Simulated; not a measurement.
# Zn4As3: what a guessed cell relaxes into, part 2 of 4

Aim: relax a trial structure of Zn4As3 and see where it ends.

DFT PBE, scalar-relativistic, plane waves, PAW. The steps go on from the part before.

## (3) Relaxation on the finer mesh

input.yaml reads:

```yaml
crystal:
  lattice:
    - [5.202, 0.0, 0.0]
    - [0.0, 5.202, 0.0]
    - [0.0, 0.0, 5.202]
  atoms:
    - { symbol: Zn, position: [0.5, 0.0, 0.0] }
    - { symbol: Zn, position: [0.0, 0.5, 0.0] }
    - { symbol: Zn, position: [0.0, 0.0, 0.5] }
    - { symbol: Zn, position: [0.5, 0.5, 0.5] }
    - { symbol: As, position: [0.0, 0.5, 0.5] }
    - { symbol: As, position: [0.5, 0.0, 0.5] }
    - { symbol: As, position: [0.5, 0.5, 0.0] }
basis:
  ecutwfc: 420
kpoints:
  mp_grid: { grid: [8, 8, 8] }
hamiltonian:
  xc: pbe
scf:
  occupations: { method: gaussian, width: 0.1 }
output:
  forces: true
  stress: true
  eigenvalues: true
  write_density: true
  write_potential: true
  elf: true
  volumetric_format: npy
relax:
  adjacent_minimum: "off"
  f_tol: 0.01
  max_steps: 80
  cell: { stress_tol: 0.05 }
```

The run is started by

```bash
$ dft run input.yaml --threads 1 --pin off --max-ram 2048MiB --backend cpu --events-out ev --progress --plain --runs-dir out
```

Standard output:

```text
Warning: RAYON_NUM_THREADS=1 ignored (pool sized by the plan → 1); use --threads N
Engine: dft, aarch64-unknown-linux-gnu
Pseudopotentials: kind: paw
Pseudopotential: Zn, paw, valence charge 12, recommended cutoff 420 eV (normal), Zn.paw
Pseudopotential: As, paw, valence charge 15, recommended cutoff 420 eV (normal), As.paw
Functional definition: PBE
  parameter kappa = 0.804
  parameter beta = 0.06672455060314922
  exchange = pbe_x(kappa = kappa, mu = beta*pi^2/3)
  correlation = pbe_c(beta = beta)
Crystal: 7 atoms, lattice volume = 140.770 Å³
Basis set: ecut = 420 eV, 2777 PW (Γ), exchange–correlation on 72×72×72 points (8 copies of the dense FFT grid, shifted against one another)
Bands: 56, of which v1, the nominal top of the filled ones, is band 47 counted from 1 (46 counted from 0)
Symmetry: 48 space group operations
Space group: Pm-3m (ITA 221), of the structure as read, at distance tolerance 5.2e-5 Å
k-points: 35 of 512
Non-local potential: Zn, projectors of the file, l = 0: 2, l = 1: 2, l = 2: 3, l = 3: 1
Non-local potential: As, projectors of the file, l = 0: 2, l = 1: 2, l = 2: 3, l = 3: 1
PAW form: soft (Blöchl's): semilocal exchange-correlation on the pseudo side does not see the compensation charge
PAW one-centre angular grid: Zn, 590 points (default); XC on 64 Gauss nodes
PAW one-centre angular grid: As, 590 points (default); XC on 64 Gauss nodes
Initial density: superposition of atomic densities (neutral atoms: chi_scale 0, normalization atom), corrected by the library's trained network
Initial wavefunctions: pseudopotential atomic-orbital guess
Functional: x = pbe(κ = 0.804, μ = 0.2195149727645171), c = pbe(β = 0.06672455060314922)
SCF iter   1: F=—  HF=-27843.646062 eV  |F-HF|=—  |Δ(HF+E_count)|=         —  Δρ=2.86e-3  dr2=2.04e-2  ethr=1.77e-3  ⟨swp⟩=6.9  Hψ=8035  notcnv=0  defer=11
preconditioner: auto → LDOS  [metal: Δε(μ)=0.093 eV  Ē_g=9.969 eV  σ=0.100 eV  W_gap=0.47  n_scr=32 (ndim 8)  ℏωp=24.8 eV  f_vac=0.042  D(μ)=2.61/eV (n_scr^D=18)  β→1.0]
SCF iter   2: F=—  HF=-27843.640949 eV  |F-HF|=—  |Δ(HF+E_count)|=   5.11e-3  Δρ=1.48e-3  dr2=1.44e-3  ethr=2.20e-5  ⟨swp⟩=2.0  Hψ=3337  notcnv=0  defer=16
SCF iter   3: F=—  HF=-27843.641888 eV  |F-HF|=—  |Δ(HF+E_count)|=   9.39e-4  Δρ=1.94e-3  dr2=2.92e-3  ethr=1.55e-6  ⟨swp⟩=3.0  Hψ=4172  notcnv=0  defer=16
SCF iter   4: F=—  HF=-27843.640327 eV  |F-HF|=—  |Δ(HF+E_count)|=   1.56e-3  Δρ=9.43e-5  dr2=1.77e-5  ethr=1.55e-6  ⟨swp⟩=2.0  Hψ=2846  notcnv=0  defer=16
SCF iter   5: F=—  HF=-27843.640347 eV  |F-HF|=—  |Δ(HF+E_count)|=   2.01e-5  Δρ=6.24e-5  dr2=3.66e-6  ethr=1.90e-8  ⟨swp⟩=2.0  Hψ=3450  notcnv=0  defer=16
SCF iter   6: F=—  HF=-27843.640345 eV  |F-HF|=—  |Δ(HF+E_count)|=   2.58e-6  Δρ=2.25e-5  dr2=6.18e-7  ethr=3.94e-9  ⟨swp⟩=2.0  Hψ=3445  notcnv=0  defer=16
SCF iter   7: F=—  HF=-27843.640345 eV  |F-HF|=—  |Δ(HF+E_count)|=   1.29e-8  Δρ=7.77e-6  dr2=1.04e-7  ethr=6.65e-10  ⟨swp⟩=2.0  Hψ=3445  notcnv=0  defer=16
SCF iter   8: F=-27843.640345 eV  HF=-27843.640345 eV  |F-HF|=2.28e-9  |Δ(HF+E_count)|=   2.11e-8  Δρ=2.06e-6  dr2=9.51e-9  ethr=1.08e-10  ⟨swp⟩=11.6  Hψ=13175  notcnv=0
SCF 1 converged in 8 iterations: F = -27843.640345 eV  dr2 = 9.51e-9
relax step   1: F+E_penalty+E_count = -27843.64034457 eV  Δ(F+E_penalty+E_count) = +0.000e0 eV  max|allowed force component| = 1.826e-29 eV/Å  Δτ_max = 0.0000 Å  P = +0.699 GPa  Ω = 140.770 Å³  (8 SCF iters, dr2 threshold 1.00e-7 eV, accepted)
Crystal: 7 atoms, lattice volume = 142.258 Å³
Basis set: ecut = 420 eV, 2801 PW (Γ), exchange–correlation on 72×72×72 points (8 copies of the dense FFT grid, shifted against one another)
Initial density: handed on by an earlier stage of this run
Initial wavefunctions: those handed on with the density
iter 1 solved again at ethr=1.01e-7 eV; its pass at ethr=3.10e-3 eV (dr2=9.39e-5 eV) is discarded
SCF iter   1: F=—  HF=-27843.643447 eV  |F-HF|=—  |Δ(HF+E_count)|=         —  Δρ=4.44e-4  dr2=1.62e-4  ethr=1.01e-7  ⟨swp⟩=3.1  Hψ=9796  notcnv=0
preconditioner: auto → LDOS  [insulator: Δε(μ)=0.098 eV  Ē_g=9.911 eV  σ=0.100 eV  W_gap=0.51  n_scr=32 (ndim 8)  ℏωp=24.7 eV  f_vac=0.042  D(μ)=2.70/eV (n_scr^D=18)  ε∞_Penn≈7.2  β→1.0]
SCF iter   2: F=—  HF=-27843.643534 eV  |F-HF|=—  |Δ(HF+E_count)|=   8.68e-5  Δρ=4.84e-4  dr2=1.76e-4  ethr=1.01e-7  ⟨swp⟩=2.0  Hψ=3061  notcnv=0
SCF iter   3: F=—  HF=-27843.643458 eV  |F-HF|=—  |Δ(HF+E_count)|=   7.65e-5  Δρ=1.79e-4  dr2=2.67e-5  ethr=1.01e-7  ⟨swp⟩=2.0  Hψ=3013  notcnv=0
SCF iter   4: F=—  HF=-27843.643444 eV  |F-HF|=—  |Δ(HF+E_count)|=   1.41e-5  Δρ=3.95e-5  dr2=1.40e-6  ethr=2.87e-8  ⟨swp⟩=2.0  Hψ=2734  notcnv=0
SCF iter   5: F=-27843.643443 eV  HF=-27843.643443 eV  |F-HF|=4.02e-7  |Δ(HF+E_count)|=   5.13e-7  Δρ=1.65e-5  dr2=2.33e-7  ethr=7.53e-10  ⟨swp⟩=9.9  Hψ=16114  notcnv=0
SCF 2 converged in 5 iterations: F = -27843.643443 eV  dr2 = 2.33e-7
  Residual-converged pass: ⟨swp⟩=1.1  Hψ=2112  notcnv=0  max |occ|·‖R‖ = 7.1e-9 eV (tolerance 1.0e-8 eV)  dr2=2.33e-7  dr2_onsite=2.35e-7  max |Δocc| = 2.3e-11
relax step   2: F+E_penalty+E_count = -27843.64344260 eV  Δ(F+E_penalty+E_count) = -3.098e-3 eV  max|allowed force component| = 1.930e-29 eV/Å  Δτ_max = 0.0000 Å  P = +0.094 GPa  Ω = 142.258 Å³  energy of the carried Pulay correction = -5.563e-4 eV  (5 SCF iters, dr2 threshold 7.00e-7 eV, accepted)
Crystal: 7 atoms, lattice volume = 142.491 Å³
iter 1 solved again at ethr=2.47e-9 eV; its pass at ethr=3.10e-3 eV (dr2=2.30e-6 eV) is discarded
SCF iter   1: F=—  HF=-27843.643409 eV  |F-HF|=—  |Δ(HF+E_count)|=         —  Δρ=7.12e-5  dr2=4.21e-6  ethr=2.47e-9  ⟨swp⟩=3.1  Hψ=9479  notcnv=0
preconditioner: auto → LDOS  [insulator: Δε(μ)=0.100 eV  Ē_g=9.899 eV  σ=0.100 eV  W_gap=0.52  n_scr=32 (ndim 8)  ℏωp=24.7 eV  f_vac=0.042  D(μ)=2.70/eV (n_scr^D=18)  ε∞_Penn≈7.2  β→1.0]
SCF iter   2: F=—  HF=-27843.643428 eV  |F-HF|=—  |Δ(HF+E_count)|=   1.95e-5  Δρ=8.57e-5  dr2=5.62e-6  ethr=2.47e-9  ⟨swp⟩=2.0  Hψ=3064  notcnv=0
SCF iter   3: F=—  HF=-27843.643426 eV  |F-HF|=—  |Δ(HF+E_count)|=   2.71e-6  Δρ=2.64e-5  dr2=5.93e-7  ethr=2.47e-9  ⟨swp⟩=2.0  Hψ=3022  notcnv=0
SCF iter   4: F=—  HF=-27843.643425 eV  |F-HF|=—  |Δ(HF+E_count)|=   3.07e-7  Δρ=4.73e-6  dr2=2.21e-8  ethr=6.38e-10  ⟨swp⟩=2.0  Hψ=2816  notcnv=0
SCF iter   5: F=-27843.643425 eV  HF=-27843.643425 eV  |F-HF|=9.02e-9  |Δ(HF+E_count)|=   4.30e-9  Δρ=2.50e-6  dr2=5.27e-9  ethr=2.35e-11  ⟨swp⟩=7.0  Hψ=11033  notcnv=0
SCF 3 converged in 5 iterations: F = -27843.643425 eV  dr2 = 5.27e-9
relax step   3: F+E_penalty+E_count = -27843.64342519 eV  Δ(F+E_penalty+E_count) = +1.741e-5 eV  max|allowed force component| = 1.627e-29 eV/Å  Δτ_max = 0.0000 Å  P = +0.001 GPa  Ω = 142.491 Å³  energy of the carried Pulay correction = -6.428e-4 eV  (5 SCF iters, dr2 threshold 2.19e-8 eV, accepted)
Initial wavefunctions: pseudopotential atomic-orbital guess (no wavefunctions were taken with the density)
iter 1 solved again at ethr=2.42e-8 eV; its pass at ethr=3.10e-3 eV (dr2=2.25e-5 eV) is discarded
SCF iter   1: F=—  HF=-27843.643665 eV  |F-HF|=—  |Δ(HF+E_count)|=         —  Δρ=1.34e-4  dr2=6.41e-7  ethr=2.42e-8  ⟨swp⟩=3.0  Hψ=12425  notcnv=0
preconditioner: auto → LDOS  [insulator: Δε(μ)=0.100 eV  Ē_g=9.898 eV  σ=0.100 eV  W_gap=0.52  n_scr=32 (ndim 8)  ℏωp=24.7 eV  f_vac=0.042  D(μ)=2.70/eV (n_scr^D=18)  ε∞_Penn≈7.2  β→1.0]
SCF iter   2: F=—  HF=-27843.644024 eV  |F-HF|=—  |Δ(HF+E_count)|=   3.60e-4  Δρ=3.78e-5  dr2=1.14e-6  ethr=6.89e-10  ⟨swp⟩=2.0  Hψ=3592  notcnv=0
SCF iter   3: F=—  HF=-27843.644024 eV  |F-HF|=—  |Δ(HF+E_count)|=   2.74e-7  Δρ=3.14e-5  dr2=7.62e-7  ethr=6.89e-10  ⟨swp⟩=2.4  Hψ=3498  notcnv=0
SCF iter   4: F=—  HF=-27843.644023 eV  |F-HF|=—  |Δ(HF+E_count)|=   3.53e-7  Δρ=1.26e-5  dr2=1.22e-7  ethr=6.89e-10  ⟨swp⟩=2.0  Hψ=2676  notcnv=0
SCF iter   5: F=—  HF=-27843.644023 eV  |F-HF|=—  |Δ(HF+E_count)|=   5.03e-8  Δρ=2.93e-6  dr2=6.98e-9  ethr=1.31e-10  ⟨swp⟩=2.0  Hψ=2695  notcnv=0
SCF iter   6: F=—  HF=-27843.644023 eV  |F-HF|=—  |Δ(HF+E_count)|=   2.75e-9  Δρ=4.38e-7  dr2=1.69e-10  ethr=7.51e-12  ⟨swp⟩=2.0  Hψ=2848  notcnv=0
SCF iter   7: F=-27843.644023 eV  HF=-27843.644023 eV  |F-HF|=2.91e-11  |Δ(HF+E_count)|=  7.28e-12  Δρ=8.17e-8  dr2=1.48e-11  ethr=1.00e-12  ⟨swp⟩=5.9  Hψ=9321  notcnv=0
SCF 4 converged in 7 iterations: F = -27843.644023 eV  dr2 = 1.48e-11
relax step   4: F+E_penalty+E_count = -27843.64402342 eV  Δ(F+E_penalty+E_count) = -5.982e-4 eV  max|allowed force component| = 8.940e-30 eV/Å  Δτ_max = 0.0000 Å  P = +0.001 GPa  Ω = 142.491 Å³  stress off target by 6.99e-4 GPa  SCF on the basis re-selected at this cell (its energy is not comparable with the rows above)  (7 SCF iters)
basis re-selected at this cell: Δ(F+E_penalty+E_count) = -5.982e-4 eV, ΔP = -0.001 GPa vs the last step (what re-selecting the basis moved, of the pressure what is left beyond the Pulay correction that the steps carried, after the strain that the cell walked since its last selection, with what the two solves' SCF thresholds leave and, on support functions, any second-order correction that the steps lacked; it is no measure of the basis error at this ecutwfc). This SCF's stress stands 6.99e-4 GPa from its target on what of the cell is left free (relax.cell.stress_tol is 5.00e-2 GPa) and its largest allowed force component is 8.94e-30 eV/Å (relax.f_tol is 1.00e-2 eV/Å): within both
SCF converged after 7 iterations
Free energy (F): -27843.644023 eV
Harris-Foulkes:  -27843.644023 eV  (|F-HF|=2.91e-11)
Internal energy: -27843.630521 eV  (E = F + TS)
E sigma→0 (E₀):  -27843.637272 eV
Entropy (-TS):   -0.013502 eV (-1.929 meV/atom)
Fermi energy:    8.641817 eV
--- Per-component energies (eV) ---
  E_band       = -649.130182
  E_kinetic    = 829.944639
  E_local      = -12465.403654  (includes V_loc(G=0)·N_el)
  E_nonlocal   = 437.280300
  E_hartree    = 5936.509475
  E_xc         = -784.899072
  E_vxc        = -443.316060  (∫ρ·V_xc dr)
  E_paw        = -12810.400871  (= ΣΔE_a)
  E_vpaw       = -880.653170  (= ΣTr[D̂ρ^β])
  E_aug_tail   = -0.001413  (compensation charges beyond the density's cutoff)
  E_ewald      = -8986.659925
  E_smearing   = -0.013502  (= −TS)
  E_closure    = -0.000000  (closes the sum)
  Σ components = -27843.644023   (vs F -27843.644023, Δ=0.00e0)
--- Forces (eV/Å), atoms counted from 1 ---
  atom   1  Zn     0.00000000     0.00000000     0.00000000
  atom   2  Zn    -0.00000000    -0.00000000     0.00000000
  atom   3  Zn     0.00000000     0.00000000     0.00000000
  atom   4  Zn    -0.00000000    -0.00000000     0.00000000
  atom   5  As     0.00000000     0.00000000     0.00000000
  atom   6  As     0.00000000    -0.00000000     0.00000000
  atom   7  As    -0.00000000    -0.00000000     0.00000000
  max |Σ_I F_I| component: 2.62e-29 eV/Å
--- Stress (GPa, compression-positive) ---
        0.000699       0.000000      -0.000000
        0.000000       0.000699       0.000000
       -0.000000       0.000000       0.000699
  P = ⅓ Tr σ = 0.0007 GPa (0.007 kbar)
--- Band table (eV; the first three rows and the last of 35) ---
  k-point 0: bands = ["-26.6890", "-26.6890", "-26.6860", "-26.6836", "-26.6806", "-26.6806", "-26.6786", "-26.6786", "-26.6786", "-26.6762", "-26.6762", "-26.6762", "-26.6709", "-26.6709", "-26.6709", "-3.8384", "-1.9063", "-1.9063", "1.5074", "1.5074", "1.5074", "1.5873", "1.6167", "1.6167", "1.6236", "1.6236", "1.6236", "1.6582", "1.6998", "1.6998", "1.7545", "1.7545", "1.7545", "1.8339", "1.8339", "1.8339", "2.5162", "2.5162", "4.0915", "4.0915", "4.0915", "6.0936", "6.8149", "6.8149", "6.8149", "8.2495", "8.2495", "8.2598", "8.2598", "8.2598", "9.7014", "13.8400", "13.8400", "13.8400", "13.9071", "13.9071"]
  k-point 1: bands = ["-26.6890", "-26.6889", "-26.6861", "-26.6835", "-26.6807", "-26.6806", "-26.6786", "-26.6785", "-26.6785", "-26.6762", "-26.6760", "-26.6760", "-26.6711", "-26.6711", "-26.6709", "-3.7761", "-1.9612", "-1.8759", "1.5116", "1.5117", "1.5117", "1.5869", "1.6016", "1.6189", "1.6196", "1.6271", "1.6271", "1.6399", "1.6858", "1.6904", "1.7418", "1.7418", "1.7545", "1.8165", "1.8165", "1.8339", "2.2787", "2.4944", "4.1808", "4.1808", "4.2157", "6.2919", "6.4881", "6.7571", "6.7571", "7.4069", "8.1748", "8.1748", "8.5709", "9.0397", "10.4719", "13.4421", "13.4421", "13.6573", "13.9057", "14.4229"]
  k-point 2: bands = ["-26.6889", "-26.6886", "-26.6863", "-26.6832", "-26.6809", "-26.6806", "-26.6785", "-26.6785", "-26.6785", "-26.6762", "-26.6754", "-26.6754", "-26.6717", "-26.6717", "-26.6709", "-3.5984", "-2.1303", "-1.7988", "1.5234", "1.5243", "1.5250", "1.5250", "1.5733", "1.6016", "1.6083", "1.6266", "1.6376", "1.6376", "1.6460", "1.6773", "1.7051", "1.7051", "1.7545", "1.7780", "1.7780", "1.8338", "1.9244", "2.4429", "4.4265", "4.4265", "4.4304", "5.6486", "6.4875", "6.5387", "6.5387", "7.4381", "8.0482", "8.0482", "8.8146", "10.4711", "11.8542", "12.9588", "12.9588", "13.1994", "14.0973", "15.3357"]
  k-point 34: bands = ["-26.6878", "-26.6878", "-26.6878", "-26.6813", "-26.6813", "-26.6813", "-26.6793", "-26.6780", "-26.6780", "-26.6739", "-26.6739", "-26.6739", "-26.6729", "-26.6729", "-26.6729", "-2.0242", "-2.0242", "-2.0242", "1.0653", "1.1947", "1.1947", "1.1947", "1.3593", "1.3593", "1.3593", "1.4182", "1.4182", "1.5900", "1.5900", "1.5900", "1.7159", "1.7159", "1.7159", "1.7535", "1.7535", "1.7879", "1.7879", "1.7879", "2.8105", "3.4779", "3.4779", "3.4779", "7.4608", "9.9024", "9.9024", "9.9024", "9.9071", "9.9071", "12.9307", "12.9307", "12.9307", "13.5394", "13.5394", "13.5394", "14.0449", "14.0449"]
--- Relaxed structure (3 steps of the walk, 3 accepted, 1 SCFs on fresh bases) ---
  F+E_penalty+E_count = -27843.64402342 eV   max|allowed force component| = 8.940e-30 eV/Å   (the final SCF, on the basis selected at the relaxed cell)
  cell:  # Å, volume = 142.4911 Å³
    - [5.223111000789979, 1.9269330328999373e-33, 6.4197664812907865e-34]
    - [1.9269330328999373e-33, 5.223111000789979, 0.0]
    - [6.4197664812907865e-34, 0.0, 5.223111000789979]
  atoms:
    - { symbol: Zn, position: [0.5, 2.3926589684745335e-47, 1.924390591266381e-49] }
    - { symbol: Zn, position: [-2.8974907669167475e-46, 0.5, -1.2025753009872728e-48] }
    - { symbol: Zn, position: [-2.6382325900378045e-46, 2.9513202178395973e-47, 0.5] }
    - { symbol: Zn, position: [0.5, 0.5, 0.5] }
    - { symbol: As, position: [6.649838598709383e-48, 0.5, 0.5] }
    - { symbol: As, position: [0.5, 9.408131779524529e-47, 0.5] }
    - { symbol: As, position: [0.5, 0.5, -5.409675773226604e-48] }
```

Wall time 91 s (1 thread of Arm Neoverse V1, shared host); peak memory 0.52 GiB.

Step by step:

| step | E - E(step 1) (eV/cell) | largest force component (eV/Å) | pressure (GPa) | volume (Å³) |
| --- | --- | --- | --- | --- |
| 1 | 0.0000 | 0.0000 | 0.70 | 140.77 |
| 2 | -0.0031 | 0.0000 | 0.09 | 142.26 |
| 3 | -0.0031 | 0.0000 | 0.00 | 142.49 |
| 4 | -0.0037 | 0.0000 | 0.00 | 142.49 |

Step 1 is the start. Step 4 repeats the geometry before it on a plane-wave basis chosen anew for that cell, so its energy need not be comparable with the rows above.

|  | before | after | change |
| --- | --- | --- | --- |
| a (Å) | 5.202 | 5.223 | +0.4 % |
| b (Å) | 5.202 | 5.223 | +0.4 % |
| c (Å) | 5.202 | 5.223 | +0.4 % |
| volume (Å³/atom) | 20.11 | 20.36 | +1.2 % |
| shortest distance (Å) | 2.601 | 2.612 | +0.4 % |
| space group (0.01 Å) | Pm-3m | Pm-3m | same |

The run keeps the 48 symmetry operations of the start, so it could not have lowered the symmetry.

Density in a lattice plane of the grid's cell (edges 5.22 and 5.22 Å, at 0.500 of the third edge), which holds Zn and As.

Values in e/Å³, 12 rows by 12 columns:
```
 7.18  1.98  0.39  0.26  0.51  3.02  8.60  3.02  0.51  0.26  0.39  1.98
 0.59  0.39  0.19  0.15  0.26  0.53  0.79  0.53  0.26  0.15  0.19  0.39
 0.34  0.26  0.15  0.11  0.15  0.26  0.34  0.26  0.15  0.11  0.15  0.26
 0.72  0.51  0.26  0.15  0.18  0.37  0.56  0.37  0.18  0.15  0.26  0.51
 9.12  3.02  0.53  0.26  0.37  2.04  6.86  2.04  0.37  0.26  0.53  3.02
29.58  8.60  0.79  0.34  0.56  6.86 33.62  6.86  0.56  0.34  0.79  8.60
 9.12  3.02  0.53  0.26  0.37  2.04  6.86  2.04  0.37  0.26  0.53  3.02
 0.72  0.51  0.26  0.15  0.18  0.37  0.56  0.37  0.18  0.15  0.26  0.51
 0.34  0.26  0.15  0.11  0.15  0.26  0.34  0.26  0.15  0.11  0.15  0.26
 0.59  0.39  0.19  0.15  0.26  0.53  0.79  0.53  0.26  0.15  0.19  0.39
 7.18  1.98  0.39  0.26  0.51  3.02  8.60  3.02  0.51  0.26  0.39  1.98
41.38  7.18  0.59  0.34  0.72  9.12 29.58  9.12  0.72  0.34  0.59  7.18
```
Columns run along the first of these edges and rows up along the second, over one cell in 12 and 12 even steps from the bottom left corner. Atoms in the plane (fractional): Zn at (1.00, 1.00), Zn at (0.50, 0.50), As at (0.00, 0.50), As at (0.50, 1.00).

ELF in the same plane.

Ten even steps from ' ' (0.00) to '@' (0.67):
```
      ::--==##@@@@%%**------**%%@@@@##==--::    
  ....::--==**%%@@@@%%##**##%%@@@@%%**==--::....
::::--::----==**%%@@@@@@@@@@@@@@%%**==----::--::
====------::--==**%%@@@@@@@@@@%%**==--::------==
######++==::::::==++**######**++==::::::==++####
@@@@@@%%**==--::------------------::--==**%%@@@@
@@@@@@@@%%**==--::::::::::::::::::--==**%%@@@@@@
**##%%@@@@%%**--::::....  ....::::--**%%@@@@%%##
::--**%%@@@@##==--::          ::--==##@@@@%%**--
==--++%%@@@@##==--..          ..--==##@@@@%%++--
::--**%%@@@@##==--::          ::--==##@@@@%%**--
**##%%@@@@%%**--::::....  ....::::--**%%@@@@%%##
@@@@@@@@%%**==--::::::::::::::::::--==**%%@@@@@@
@@@@@@%%**==--::------------------::--==**%%@@@@
######++==::::::==++**######**++==::::::==++####
====------::--==**%%@@@@@@@@@@%%**==--::------==
::::--::----==**%%@@@@@@@@@@@@@@%%**==----::--::
  ....::--==**%%@@@@%%##**##%%@@@@%%**==--::....
      ::--==##@@@@%%**------**%%@@@@##==--::    
      ..--==##@@@@%%==--==--==%%@@@@##==--..    
```
Columns run along the first of these edges and rows up along the second, over one cell in 24 and 20 even steps from the bottom left corner. Atoms in the plane (fractional): Zn at (1.00, 1.00), Zn at (0.50, 0.50), As at (0.00, 0.50), As at (0.50, 1.00).

Both are smooth fields of the valence electrons: close to the nuclei they are not physical.

Maxima of ELF outside the ion cores: 0.67 in the shell around As, 1.0 Å from As.

(Continued in part 3 of 4.)
